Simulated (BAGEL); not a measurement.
# BSiH4OF (SMILES FBO[SiH3]) at HF/3-21G (density fitting with qzvpp-jkfit)

Aim: the vertical singlet–triplet gap of BSiH4OF at HF/3-21G (density fitting with qzvpp-jkfit), from 2 runs. 

Program for the calculation: BAGEL 1.2.2.

7 further runs of the same task are left out: 4 that didn't finish, 3 set aside as unsound or not needed.

**1. Starting point**

BSiH4OF has 8 atoms, charge 0, and is taken as a singlet. As SMILES, `FBO[SiH3]`. Geometry: relaxed at PBE0-D4/def2-TZVP. This is one conformer, not always the lowest.

Bond lengths: F1–B2 1.324 Å, B2–O3 1.342 Å, O3–Si4 1.655 Å, B2–H5 1.198 Å, Si4–H6 1.481 Å, Si4–H7 1.485 Å, Si4–H8 1.481 Å. Angles: F1–B2–O3 118.3°, B2–O3–Si4 134.0°, F1–B2–H5 118.6°, O3–B2–H5 123.1°, O3–Si4–H6 108.0°, O3–Si4–H7 110.1°, O3–Si4–H8 108.0°, H6–Si4–H7 110.3°, H6–Si4–H8 110.2°, H7–Si4–H8 110.3°.

**2. The energy at HF/3-21G (density fitting with qzvpp-jkfit)**

Contents of calc.json:

```json
{ "bagel": [

{
  "title": "molecule",
  "basis": "3-21g",
  "df_basis": "qzvpp-jkfit",
  "angstrom": true,
  "geometry": [
    { "atom": "F", "xyz": [   -1.599400,   -1.699200,    1.426100 ] },
    { "atom": "B", "xyz": [   -0.685400,   -0.787600,    1.133000 ] },
    { "atom": "O", "xyz": [   -0.487500,   -0.477100,   -0.157600 ] },
    { "atom": "Si", "xyz": [    0.521000,    0.572800,   -0.945400 ] },
    { "atom": "H", "xyz": [   -0.075300,   -0.278500,    2.029800 ] },
    { "atom": "H", "xyz": [   -0.317100,    1.531000,   -1.702400 ] },
    { "atom": "H", "xyz": [    1.370700,    1.295700,    0.034600 ] },
    { "atom": "H", "xyz": [    1.365000,   -0.214300,   -1.873700 ] }
  ]
},
{
  "title": "hf",
  "charge": 0
},
{
  "title": "print",
  "file": "orbitals.molden",
  "orbitals": true
}

]}
```

On the command line:

```sh
$ BAGEL_NUM_THREADS=1 BAGEL calc.json > calc.out
```

Output:

```text
* using 1 threads per process

  ===============================================================
  ===============================================================

  *** Geometry ***

  { "atom" : "F", "xyz" : [     -3.022428,     -3.211023,      2.694938 ] },
  { "atom" : "B", "xyz" : [     -1.295218,     -1.488348,      2.141060 ] },
  { "atom" : "O", "xyz" : [     -0.921241,     -0.901588,     -0.297821 ] },
  { "atom" : "Si", "xyz" : [      0.984547,      1.082435,     -1.786547 ] },
  { "atom" : "H", "xyz" : [     -0.142296,     -0.526289,      3.835766 ] },
  { "atom" : "H", "xyz" : [     -0.599232,      2.893171,     -3.217070 ] },
  { "atom" : "H", "xyz" : [      2.590248,      2.448518,      0.065385 ] },
  { "atom" : "H", "xyz" : [      2.579476,     -0.404968,     -3.540780 ] },

  Number of auxiliary basis functions:      429

  Since a DF basis is specified, we compute 2- and 3-index integrals:
    o Being stored without compression. Storage requirement is 0.008 GB

  Number of basis functions:       48
  Number of electrons      :       40

    * METHOD: MOLECULE                             0.12

  *** RHF ***

  === Nuclear Repulsion ===
   151.7843657703

      * DIIS with orbital gradients will be used.

  === RHF iteration (3-21g) ===
      0       -487.61894945          0.02943871           0.03
      1       -487.72544969          0.01791357           0.03
      2       -487.76901844          0.00150464           0.03
      3       -487.76964976          0.00056137           0.03
      4       -487.76969902          0.00007075           0.03
      5       -487.76970118          0.00001674           0.03
      6       -487.76970131          0.00000422           0.03
      7       -487.76970132          0.00000102           0.03
      8       -487.76970132          0.00000028           0.03
      9       -487.76970132          0.00000009           0.03
     10       -487.76970132          0.00000004           0.03
     11       -487.76970132          0.00000001           0.03
    * SCF iteration converged.

    * Permanent dipole moment:
           (   -0.746323,    -0.740913,     0.202019) a.u.

    * METHOD: HF                                   0.43

    * METHOD: PRINT                                0.00

  ===============================================================
```

Wall time 0.72 s (1 thread of Arm Neoverse V2, shared host); peak memory 0.081 GiB.

**3. The triplet, same level**

Contents of hf.json:

```json
{ "bagel": [

{
  "title": "molecule",
  "basis": "3-21g",
  "df_basis": "qzvpp-jkfit",
  "angstrom": true,
  "geometry": [
    { "atom": "F", "xyz": [      -1.599400,      -1.699200,       1.426100 ] },
    { "atom": "B", "xyz": [      -0.685400,      -0.787600,       1.133000 ] },
    { "atom": "O", "xyz": [      -0.487500,      -0.477100,      -0.157600 ] },
    { "atom": "Si", "xyz": [       0.521000,       0.572800,      -0.945400 ] },
    { "atom": "H", "xyz": [      -0.075300,      -0.278500,       2.029800 ] },
    { "atom": "H", "xyz": [      -0.317100,       1.531000,      -1.702400 ] },
    { "atom": "H", "xyz": [       1.370700,       1.295700,       0.034600 ] },
    { "atom": "H", "xyz": [       1.365000,      -0.214300,      -1.873700 ] }
  ]
},

{
  "title": "uhf",
  "nopen": 2
},

{
  "title": "print",
  "file": "orbitals.molden",
  "orbitals": true
}

]}
```

On the command line:

```sh
$ BAGEL_NUM_THREADS=1 BAGEL hf.json > hf.out
```

Output:

```text
* using 1 threads per process

  ===============================================================
  ===============================================================

  *** Geometry ***

  { "atom" : "F", "xyz" : [     -3.022428,     -3.211023,      2.694938 ] },
  { "atom" : "B", "xyz" : [     -1.295218,     -1.488348,      2.141060 ] },
  { "atom" : "O", "xyz" : [     -0.921241,     -0.901588,     -0.297821 ] },
  { "atom" : "Si", "xyz" : [      0.984547,      1.082435,     -1.786547 ] },
  { "atom" : "H", "xyz" : [     -0.142296,     -0.526289,      3.835766 ] },
  { "atom" : "H", "xyz" : [     -0.599232,      2.893171,     -3.217070 ] },
  { "atom" : "H", "xyz" : [      2.590248,      2.448518,      0.065385 ] },
  { "atom" : "H", "xyz" : [      2.579476,     -0.404968,     -3.540780 ] },

  Number of auxiliary basis functions:      429

  Since a DF basis is specified, we compute 2- and 3-index integrals:
    o Being stored without compression. Storage requirement is 0.008 GB

  Number of basis functions:       48
  Number of electrons      :       40

    * METHOD: MOLECULE                             0.13

  *** Open-shell HF ***

  === Nuclear Repulsion ===
   151.7843657703

      * DIIS with orbital gradients will be used.

  === UHF iteration (3-21g) ===
      0       -487.23652190          0.05964062           0.06
      1       -487.35289337          0.04423393           0.06
      2       -487.39479560          0.03138287           0.06
      3       -487.43456150          0.00216767           0.06
      4       -487.43590750          0.00090181           0.06
      5       -487.43688106          0.00054461           0.06
      6       -487.43746616          0.00029809           0.06
      7       -487.43777130          0.00022852           0.06
      8       -487.43783765          0.00022166           0.06
      9       -487.43787735          0.00022214           0.06
[... 23 lines of this table left out ...]
     33       -487.43840926          0.00000004           0.06
     34       -487.43840926          0.00000002           0.06
     35       -487.43840926          0.00000001           0.06
     36       -487.43840926          0.00000001           0.06
    * SCF iteration converged.

    * S^2 (UHF) is 2.0425

    * Permanent dipole moment:
           (   -0.179561,    -0.203669,     0.285265) a.u.

    * METHOD: UHF                                  2.23

    * METHOD: PRINT                                0.00

  ===============================================================
```

Wall time 2.5 s (1 thread of Arm Neoverse V2, shared host); peak memory 0.081 GiB.

**4. Outcome**

At HF/3-21G (density fitting with qzvpp-jkfit):

| quantity | value |
| --- | --- |
| singlet: total energy | -487.76970 Eh |
| singlet: dipole moment | 2.72 D |
| singlet: HOMO energy | -12.91 eV |
| singlet: LUMO energy | 3.98 eV |
| singlet: HOMO–LUMO gap | 16.89 eV |
| triplet: total energy | -487.43841 Eh |
| triplet: dipole moment | 1.00 D |
| triplet: ⟨S²⟩ | 2.042 |
| vertical energy of the triplet above the singlet | 9.015 eV |

In words: At this shape the triplet lies 9.01 eV (870 kJ/mol) above the singlet.
